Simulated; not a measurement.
# Zr3B: what a guessed cell relaxes into, part 2 of 2

Where does this trial cell of Zr3B go when cell and atoms are let free?

DFT PBE, scalar-relativistic, plane waves, PAW.

### 5 Relaxation on the finer mesh

The end of the coarse run is made exact in the group found at a tolerance of 0.06 Å and reduced to its primitive cell.

File input.yaml:

```yaml
crystal:
  lattice:
    - [-2.7147775367, 2.7147775367, 2.7147775367]
    - [2.7147775367, -2.7147775367, 2.7147775367]
    - [2.7147775367, 2.7147775367, -2.7147775367]
  atoms:
    - { symbol: Zr, position: [0.0, 0.5, 0.5] }
    - { symbol: Zr, position: [0.5, 0.0, 0.5] }
    - { symbol: Zr, position: [0.5, 0.5, 0.0] }
    - { symbol: B, position: [0.0, 0.0, 0.0] }
basis:
  ecutwfc: 420
kpoints:
  mp_grid: { grid: [12, 12, 12] }
hamiltonian:
  xc: pbe
scf:
  occupations: { method: gaussian, width: 0.1 }
output:
  forces: true
  stress: true
  eigenvalues: true
relax:
  adjacent_minimum: "off"
  f_tol: 0.01
  max_steps: 80
  cell: { stress_tol: 0.05 }
```

Launch:

```
$ dft run input.yaml --threads 1 --pin off --max-ram 2560MiB --backend cpu --events-out ev --progress --plain --runs-dir out
```

Standard output:

```text
Warning: RAYON_NUM_THREADS=1 ignored (pool sized by the plan → 1); use --threads N
Engine: dft, x86_64-unknown-linux-gnu
Pseudopotentials: kind: paw
Pseudopotential: Zr, paw, valence charge 12, recommended cutoff 420 eV (normal), Zr.paw
Pseudopotential: B, paw, valence charge 3, recommended cutoff 420 eV (normal), B.paw
Functional definition: PBE
  parameter kappa = 0.804
  parameter beta = 0.06672455060314922
  exchange = pbe_x(kappa = kappa, mu = beta*pi^2/3)
  correlation = pbe_c(beta = beta)
Crystal: 4 atoms, lattice volume = 80.032 Å³
Basis set: ecut = 420 eV, 1553 PW (Γ), exchange–correlation on 64×64×64 points (8 copies of the dense FFT grid, shifted against one another)
Bands: 24, of which v1, the nominal top of the filled ones, is band 20 counted from 1 (19 counted from 0)
Symmetry: 48 space group operations
Space group: Im-3m (ITA 229), of the structure as read, at distance tolerance 4.3e-5 Å
k-points: 72 of 1728
Non-local potential: Zr, projectors of the file, l = 0: 3, l = 1: 2, l = 2: 2, l = 3: 2
Non-local potential: B, projectors of the file, l = 0: 2, l = 1: 2, l = 2: 1
PAW form: soft (Blöchl's): semilocal exchange-correlation on the pseudo side does not see the compensation charge
PAW one-centre angular grid: Zr, 590 points (default); XC on 64 Gauss nodes
PAW one-centre angular grid: B, 110 points (default); XC on 64 Gauss nodes
Initial density: superposition of atomic densities (neutral atoms: chi_scale 0, normalization atom), corrected by the library's trained network
Initial wavefunctions: pseudopotential atomic-orbital guess
Functional: x = pbe(κ = 0.804, μ = 0.2195149727645171), c = pbe(β = 0.06672455060314922)
SCF iter   1: F=—  HF=-12704.157582 eV  |F-HF|=—  |Δ(HF+E_count)|=         —  Δρ=9.32e-3  dr2=1.80e-1  ethr=1.77e-3  ⟨swp⟩=4.2  Hψ=6951  notcnv=0
preconditioner: auto → Kerker (q_TF=auto, 2.420 Å⁻¹)  [metal: Δε(μ)=0.018 eV  Ē_g=3.526 eV  σ=0.100 eV  W_gap=0.10  n_scr=18 (ndim 8)  ℏωp=16.1 eV  f_vac=0.000  D(μ)=3.27/eV (n_scr^D=18)]
SCF iter   2: F=—  HF=-12704.126865 eV  |F-HF|=—  |Δ(HF+E_count)|=   3.07e-2  Δρ=4.29e-3  dr2=2.68e-2  ethr=4.62e-4  ⟨swp⟩=1.2  Hψ=2324  notcnv=0  defer=1
SCF iter   3: F=—  HF=-12704.120582 eV  |F-HF|=—  |Δ(HF+E_count)|=   6.28e-3  Δρ=1.51e-3  dr2=2.57e-3  ethr=6.87e-5  ⟨swp⟩=2.0  Hψ=1998  notcnv=0  defer=1
SCF iter   4: F=—  HF=-12704.119944 eV  |F-HF|=—  |Δ(HF+E_count)|=   6.38e-4  Δρ=2.70e-4  dr2=5.34e-5  ethr=6.58e-6  ⟨swp⟩=2.0  Hψ=2114  notcnv=0  defer=1
SCF iter   5: F=—  HF=-12704.119942 eV  |F-HF|=—  |Δ(HF+E_count)|=   2.24e-6  Δρ=4.88e-5  dr2=1.37e-6  ethr=1.37e-7  ⟨swp⟩=2.0  Hψ=2424  notcnv=0  defer=2
SCF iter   6: F=-12704.119942 eV  HF=-12704.119942 eV  |F-HF|=4.95e-9  |Δ(HF+E_count)|=   4.18e-7  Δρ=8.17e-6  dr2=4.18e-8  ethr=2.56e-10  ⟨swp⟩=6.1  Hψ=7541  notcnv=0
SCF 1 converged in 6 iterations: F = -12704.119942 eV  dr2 = 4.18e-8
relax step   1: F+E_penalty+E_count = -12704.11994238 eV  Δ(F+E_penalty+E_count) = +0.000e0 eV  max|allowed force component| = 1.300e-29 eV/Å  Δτ_max = 0.0000 Å  P = -1.291 GPa  Ω = 80.032 Å³  (6 SCF iters, dr2 threshold 1.00e-7 eV, accepted)
Crystal: 4 atoms, lattice volume = 77.418 Å³
Basis set: ecut = 420 eV, 1505 PW (Γ), exchange–correlation on 64×64×64 points (8 copies of the dense FFT grid, shifted against one another)
Initial density: handed on by an earlier stage of this run
Initial wavefunctions: those handed on with the density
iter 1 solved again at ethr=4.67e-6 eV; its pass at ethr=3.10e-3 eV (dr2=1.82e-3 eV) is discarded
SCF iter   1: F=—  HF=-12704.118459 eV  |F-HF|=—  |Δ(HF+E_count)|=         —  Δρ=1.35e-3  dr2=1.93e-3  ethr=4.67e-6  ⟨swp⟩=1.1  Hψ=9509  notcnv=0
preconditioner: auto → Kerker (q_TF=auto, 2.434 Å⁻¹)  [metal: Δε(μ)=0.034 eV  Ē_g=3.653 eV  σ=0.100 eV  W_gap=0.19  n_scr=18 (ndim 8)  ℏωp=16.3 eV  f_vac=0.000  D(μ)=3.30/eV (n_scr^D=18)]
SCF iter   2: F=—  HF=-12704.118166 eV  |F-HF|=—  |Δ(HF+E_count)|=   2.93e-4  Δρ=8.12e-4  dr2=6.24e-4  ethr=4.67e-6  ⟨swp⟩=1.0  Hψ=1730  notcnv=0
SCF iter   3: F=—  HF=-12704.118014 eV  |F-HF|=—  |Δ(HF+E_count)|=   1.52e-4  Δρ=1.40e-4  dr2=2.18e-5  ethr=1.60e-6  ⟨swp⟩=2.3  Hψ=2260  notcnv=0
SCF iter   4: F=—  HF=-12704.118008 eV  |F-HF|=—  |Δ(HF+E_count)|=   6.01e-6  Δρ=3.97e-5  dr2=1.18e-6  ethr=5.58e-8  ⟨swp⟩=2.1  Hψ=2163  notcnv=0
SCF iter   5: F=-12704.118008 eV  HF=-12704.118008 eV  |F-HF|=1.07e-8  |Δ(HF+E_count)|=   2.17e-7  Δρ=7.51e-6  dr2=2.90e-8  ethr=1.03e-9  ⟨swp⟩=5.1  Hψ=7786  notcnv=0
SCF 2 converged in 5 iterations: F = -12704.118008 eV  dr2 = 2.90e-8
relax step   2: F+E_penalty+E_count = -12704.11800778 eV  Δ(F+E_penalty+E_count) = +1.935e-3 eV  max|allowed force component| = 6.868e-29 eV/Å  Δτ_max = 0.0000 Å  P = +1.686 GPa  Ω = 77.418 Å³  energy of the carried Pulay correction = +6.879e-4 eV  (5 SCF iters, dr2 threshold 4.00e-7 eV, rejected (line search))
Crystal: 4 atoms, lattice volume = 78.877 Å³
iter 1 solved again at ethr=1.54e-6 eV; its pass at ethr=3.10e-3 eV (dr2=6.01e-4 eV) is discarded
SCF iter   1: F=—  HF=-12704.125192 eV  |F-HF|=—  |Δ(HF+E_count)|=         —  Δρ=7.41e-4  dr2=5.80e-4  ethr=1.54e-6  ⟨swp⟩=1.1  Hψ=9489  notcnv=0
preconditioner: auto → Kerker (q_TF=auto, 2.426 Å⁻¹)  [metal: Δε(μ)=0.042 eV  Ē_g=3.604 eV  σ=0.100 eV  W_gap=0.23  n_scr=18 (ndim 8)  ℏωp=16.2 eV  f_vac=0.000  D(μ)=3.32/eV (n_scr^D=18)]
SCF iter   2: F=—  HF=-12704.125105 eV  |F-HF|=—  |Δ(HF+E_count)|=   8.67e-5  Δρ=4.50e-4  dr2=1.94e-4  ethr=1.49e-6  ⟨swp⟩=1.0  Hψ=1728  notcnv=0
SCF iter   3: F=—  HF=-12704.125058 eV  |F-HF|=—  |Δ(HF+E_count)|=   4.72e-5  Δρ=7.58e-5  dr2=6.69e-6  ethr=4.97e-7  ⟨swp⟩=2.3  Hψ=2286  notcnv=0
SCF iter   4: F=—  HF=-12704.125055 eV  |F-HF|=—  |Δ(HF+E_count)|=   2.36e-6  Δρ=2.16e-5  dr2=3.80e-7  ethr=1.71e-8  ⟨swp⟩=2.1  Hψ=2182  notcnv=0
SCF iter   5: F=—  HF=-12704.125055 eV  |F-HF|=—  |Δ(HF+E_count)|=   2.07e-7  Δρ=4.29e-6  dr2=9.90e-9  ethr=9.74e-10  ⟨swp⟩=2.0  Hψ=2261  notcnv=0
SCF iter   6: F=—  HF=-12704.125055 eV  |F-HF|=—  |Δ(HF+E_count)|=   4.86e-9  Δρ=7.43e-7  dr2=3.33e-10  ethr=2.54e-11  ⟨swp⟩=2.4  Hψ=3085  notcnv=0
SCF iter   7: F=-12704.125055 eV  HF=-12704.125055 eV  |F-HF|=0.00e0  |Δ(HF+E_count)|=  1.20e-10  Δρ=1.08e-7  dr2=5.66e-12  ethr=1.00e-12  ⟨swp⟩=4.0  Hψ=5780  notcnv=0
SCF 3 converged in 7 iterations: F = -12704.125055 eV  dr2 = 5.66e-12
relax step   3: F+E_penalty+E_count = -12704.12505546 eV  Δ(F+E_penalty+E_count) = -5.113e-3 eV  max|allowed force component| = 1.107e-29 eV/Å  Δτ_max = 0.0000 Å  P = -0.030 GPa  Ω = 78.877 Å³  energy of the carried Pulay correction = +3.012e-4 eV  (7 SCF iters, accepted)
Initial wavefunctions: pseudopotential atomic-orbital guess (no wavefunctions were taken with the density)
iter 1 solved again at ethr=1.39e-8 eV; its pass at ethr=3.10e-3 eV (dr2=5.43e-6 eV) is discarded
SCF iter   1: F=—  HF=-12704.124776 eV  |F-HF|=—  |Δ(HF+E_count)|=         —  Δρ=1.69e-5  dr2=2.87e-8  ethr=1.39e-8  ⟨swp⟩=3.4  Hψ=11954  notcnv=0
preconditioner: auto → Kerker (q_TF=auto, 2.426 Å⁻¹)  [metal: Δε(μ)=0.036 eV  Ē_g=3.602 eV  σ=0.100 eV  W_gap=0.20  n_scr=18 (ndim 8)  ℏωp=16.2 eV  f_vac=0.000  D(μ)=3.28/eV (n_scr^D=18)]
SCF iter   2: F=—  HF=-12704.124774 eV  |F-HF|=—  |Δ(HF+E_count)|=   2.28e-6  Δρ=9.01e-6  dr2=6.95e-9  ethr=7.37e-11  ⟨swp⟩=2.0  Hψ=2292  notcnv=0
SCF iter   3: F=—  HF=-12704.124774 eV  |F-HF|=—  |Δ(HF+E_count)|=   3.70e-8  Δρ=8.91e-7  dr2=7.26e-11  ethr=1.78e-11  ⟨swp⟩=3.0  Hψ=3267  notcnv=0
SCF iter   4: F=-12704.124774 eV  HF=-12704.124774 eV  |F-HF|=3.64e-12  |Δ(HF+E_count)|=  4.07e-10  Δρ=8.62e-8  dr2=2.03e-12  ethr=1.00e-12  ⟨swp⟩=4.4  Hψ=6557  notcnv=0
SCF 4 converged in 4 iterations: F = -12704.124774 eV  dr2 = 2.03e-12
relax step   4: F+E_penalty+E_count = -12704.12477401 eV  Δ(F+E_penalty+E_count) = +2.815e-4 eV  max|allowed force component| = 1.244e-29 eV/Å  Δτ_max = 0.0000 Å  P = -0.032 GPa  Ω = 78.877 Å³  stress off target by 3.23e-2 GPa  SCF on the basis re-selected at this cell (its energy is not comparable with the rows above)  (4 SCF iters)
basis re-selected at this cell: Δ(F+E_penalty+E_count) = +2.815e-4 eV, ΔP = -0.002 GPa vs the last step (what re-selecting the basis moved, of the pressure what is left beyond the Pulay correction that the steps carried, after the strain that the cell walked since its last selection, with what the two solves' SCF thresholds leave and, on support functions, any second-order correction that the steps lacked; it is no measure of the basis error at this ecutwfc). This SCF's stress stands 3.23e-2 GPa from its target on what of the cell is left free (relax.cell.stress_tol is 5.00e-2 GPa) and its largest allowed force component is 1.24e-29 eV/Å (relax.f_tol is 1.00e-2 eV/Å): within both
SCF converged after 4 iterations
Free energy (F): -12704.124774 eV
Harris-Foulkes:  -12704.124774 eV  (|F-HF|=3.64e-12)
Internal energy: -12704.108376 eV  (E = F + TS)
E sigma→0 (E₀):  -12704.116575 eV
Entropy (-TS):   -0.016398 eV (-4.100 meV/atom)
Fermi energy:    13.036852 eV
--- Per-component energies (eV) ---
  E_band       = -296.736382
  E_kinetic    = 1046.566158
  E_local      = -2127.391314  (includes V_loc(G=0)·N_el)
  E_nonlocal   = 259.857005
  E_hartree    = 689.878981
  E_xc         = -515.414206
  E_vxc        = -609.028169  (∫ρ·V_xc dr)
  E_paw        = -8942.752107  (= ΣΔE_a)
  E_vpaw       = -246.498102  (= ΣTr[D̂ρ^β])
  E_aug_tail   = 0.000074  (compensation charges beyond the density's cutoff)
  E_ewald      = -3114.852967
  E_smearing   = -0.016398  (= −TS)
  E_closure    = 0.000000  (closes the sum)
  Σ components = -12704.124774   (vs F -12704.124774, Δ=0.00e0)
--- Forces (eV/Å), atoms counted from 1 ---
  atom   1  Zr     0.00000000    -0.00000000     0.00000000
  atom   2  Zr     0.00000000     0.00000000    -0.00000000
  atom   3  Zr     0.00000000     0.00000000     0.00000000
  atom   4  B     -0.00000000     0.00000000     0.00000000
  max |Σ_I F_I| component: 4.62e-29 eV/Å
--- Stress (GPa, compression-positive) ---
       -0.032263       0.000000       0.000000
       -0.000000      -0.032263       0.000000
       -0.000000       0.000000      -0.032263
  P = ⅓ Tr σ = -0.0323 GPa (-0.323 kbar)
--- Band table (eV; the first three rows and the last of 72) ---
  k-point 0: bands = ["-35.6984", "-35.2311", "-35.2311", "-14.5781", "-14.5781", "-14.5781", "-13.4625", "-13.4625", "-13.4625", "-12.5168", "-12.5168", "-12.5168", "5.4300", "9.9977", "9.9977", "9.9977", "10.7480", "11.2408", "11.2408", "13.3945", "13.3945", "13.3945", "16.7537", "16.7537"]
  k-point 1: bands = ["-35.6914", "-35.2384", "-35.2315", "-14.5791", "-14.5482", "-14.5463", "-13.4680", "-13.4618", "-13.4597", "-12.5569", "-12.5544", "-12.5180", "5.5022", "10.0096", "10.0415", "10.0807", "10.7771", "11.2785", "11.3289", "13.1664", "13.3585", "13.4329", "16.7272", "16.7368"]
  k-point 2: bands = ["-35.6710", "-35.2595", "-35.2327", "-14.5817", "-14.4598", "-14.4527", "-13.4831", "-13.4597", "-13.4523", "-12.6726", "-12.6633", "-12.5212", "5.7095", "10.0419", "10.0946", "10.3279", "10.8943", "11.4095", "11.5642", "12.7035", "13.3118", "13.5505", "16.2382", "16.4124"]
  k-point 71: bands = ["-35.5340", "-35.5340", "-35.0909", "-14.6511", "-14.6511", "-14.6511", "-13.4000", "-13.4000", "-13.4000", "-12.5293", "-12.5293", "-12.5293", "6.3561", "11.1753", "11.1753", "11.5072", "11.7260", "11.7260", "11.7260", "11.8004", "11.8004", "11.8004", "16.0069", "16.0069"]
--- Relaxed structure (3 steps of the walk, 2 accepted, 1 SCFs on fresh bases) ---
  F+E_penalty+E_count = -12704.12477401 eV   max|allowed force component| = 1.244e-29 eV/Å   (the final SCF, on the basis selected at the relaxed cell)
  cell:  # Å, volume = 78.8772 Å³
    - [-2.701658294450345, 2.701658294450345, 2.701658294450345]
    - [2.701658294450345, -2.701658294450345, 2.701658294450345]
    - [2.701658294450345, 2.701658294450345, -2.701658294450345]
  atoms:
    - { symbol: Zr, position: [-1.5904905286629506e-35, 0.5, 0.5] }
    - { symbol: Zr, position: [0.5, 1.8711653278301167e-36, 0.5] }
    - { symbol: Zr, position: [0.5, 0.5, 2.619631458976311e-35] }
    - { symbol: B, position: [1.730662615333577e-47, 4.88450118715991e-46, 5.934660541124459e-46] }
```

Run time: 23 s. Hardware: 1 thread of Intel Xeon Platinum 8488C (Sapphire Rapids), shared host; peak memory 0.44 GiB.

Step by step:

| step | energy from step 1 (eV/cell) | largest force component (eV/Å) | pressure (GPa) | volume (Å³) |
| --- | --- | --- | --- | --- |
| 1 | 0.0000 | 0.0000 | -1.29 | 80.03 |
| 2 | 0.0019 | 0.0000 | 1.69 | 77.42 |
| 3 | -0.0051 | 0.0000 | -0.03 | 78.88 |
| 4 | -0.0048 | 0.0000 | -0.03 | 78.88 |

Step 1 is the start. Step 4 repeats the geometry before it on a plane-wave basis chosen anew for that cell, so its energy need not be comparable with the rows above. Step 2 was tried and not accepted.

Lengths and angles in the start's conventional setting:

|  | before | after | change |
| --- | --- | --- | --- |
| a (Å) | 5.430 | 5.403 | -0.5 % |
| b (Å) | 5.430 | 5.403 | -0.5 % |
| c (Å) | 5.430 | 5.403 | -0.5 % |
| volume (Å³/atom) | 20.01 | 19.72 | -1.4 % |
| shortest distance (Å) | 2.715 | 2.702 | -0.5 % |
| space group (0.01 Å) | Im-3m | Im-3m | same |

Forces and stress were held to the start's 48 operations: a distortion of lower symmetry was not tested.

### 6 Changed: occupations.width 0.05

File input.yaml:

```yaml
crystal:
  lattice:
    - [-2.7016582945, 2.7016582945, 2.7016582945]
    - [2.7016582945, -2.7016582945, 2.7016582945]
    - [2.7016582945, 2.7016582945, -2.7016582945]
  atoms:
    - { symbol: Zr, position: [0.0, 0.5, 0.5] }
    - { symbol: Zr, position: [0.5, 0.0, 0.5] }
    - { symbol: Zr, position: [0.5, 0.5, 0.0] }
    - { symbol: B, position: [0.0, 0.0, 0.0] }
basis:
  ecutwfc: 420
kpoints:
  mp_grid: { grid: [12, 12, 12] }
hamiltonian:
  xc: pbe
scf:
  occupations: { method: gaussian, width: 0.05 }
output:
  forces: true
  eigenvalues: true
  stress: true
```

Launch:

```
$ dft run input.yaml --threads 1 --pin off --max-ram 2560MiB --backend cpu --events-out ev --progress --plain --runs-dir out
```

Standard output, cut to the lines that bear on the results:

```text
Warning: RAYON_NUM_THREADS=1 ignored (pool sized by the plan → 1); use --threads N
[...]
[... 4 set-up lines as earlier in the session ...]
[...]
Crystal: 4 atoms, lattice volume = 78.877 Å³
Basis set: ecut = 420 eV, 1505 PW (Γ), exchange–correlation on 64×64×64 points (8 copies of the dense FFT grid, shifted against one another)
Bands: 24, of which v1, the nominal top of the filled ones, is band 20 counted from 1 (19 counted from 0)
[... 2 set-up lines as earlier in the session ...]
k-points: 72 of 1728
[...]
SCF iter   1: F=—  HF=-12704.159274 eV  |F-HF|=—  |Δ(HF+E_count)|=         —  Δρ=9.67e-3  dr2=1.88e-1  ethr=1.77e-3  ⟨swp⟩=4.4  Hψ=6892  notcnv=0
[...]
SCF iter   6: F=-12704.119116 eV  HF=-12704.119116 eV  |F-HF|=2.22e-9  |Δ(HF+E_count)|=   4.72e-7  Δρ=8.43e-6  dr2=4.51e-8  ethr=2.56e-10  ⟨swp⟩=6.5  Hψ=7537  notcnv=0
[...]
SCF converged after 6 iterations
Free energy (F): -12704.119116 eV
[...]
E sigma→0 (E₀):  -12704.117516 eV
Entropy (-TS):   -0.003200 eV (-0.800 meV/atom)
Fermi energy:    13.039513 eV
[...]
--- Forces (eV/Å), atoms counted from 1 ---
  atom   1  Zr     0.00000000    -0.00000000     0.00000000
  atom   2  Zr     0.00000000     0.00000000     0.00000000
  atom   3  Zr     0.00000000    -0.00000000     0.00000000
  atom   4  B     -0.00000000     0.00000000    -0.00000000
[...]
--- Stress (GPa, compression-positive) ---
       -0.009036      -0.000000      -0.000000
       -0.000000      -0.009036      -0.000000
        0.000000      -0.000000      -0.009036
  P = ⅓ Tr σ = -0.0090 GPa (-0.090 kbar)
--- Band table (eV; the first three rows and the last of 72) ---
[... band rows left out ...]
[...]
```

Run time: 5 s. Hardware: 1 thread of Intel Xeon Platinum 8488C (Sapphire Rapids), shared host; peak memory 0.42 GiB.

| run | ending | energy change | pressure (GPa) | gap (eV) | force (eV/Å) | cycles | time |
| --- | --- | --- | --- | --- | --- | --- | --- |
| step 5 | converged | 0 | 0.0 | 0.00 | 0.00 | - | 23 s |
| variant | converged | -0.2 meV/atom (σ→0) | 0.0 | 0.00 | 0.00 | 6 | 5 s |

Changing the smearing leaves the energy as it was (-0.2 meV/atom).

### 7 Outcome

The summary covers parts 1 to 2. Changes of volume or cell count from the first structure of part 1.

| quantity | value |
| --- | --- |
| symmetry at the end (tolerance 0.05 Å) | space group Im-3m (No. 229) |
| conventional cell | a = 5.403 Å, b = 5.403 Å, c = 5.403 Å, α = 90.00°, β = 90.00°, γ = 90.00° |
| volume | 19.72 Å³/atom |
| energy over the elements | +0.83 eV/atom |
| gap on the mesh | none (metal) |

**Reading.** The space group Im-3m (No. 229) is kept, and the volume per atom grows by 10.3 % from the first guess. With a positive formation energy it can't be a ground state. No finished test with a distortion of lower symmetry is shown, so the end may be a saddle point. Other magnetic orders were not searched.
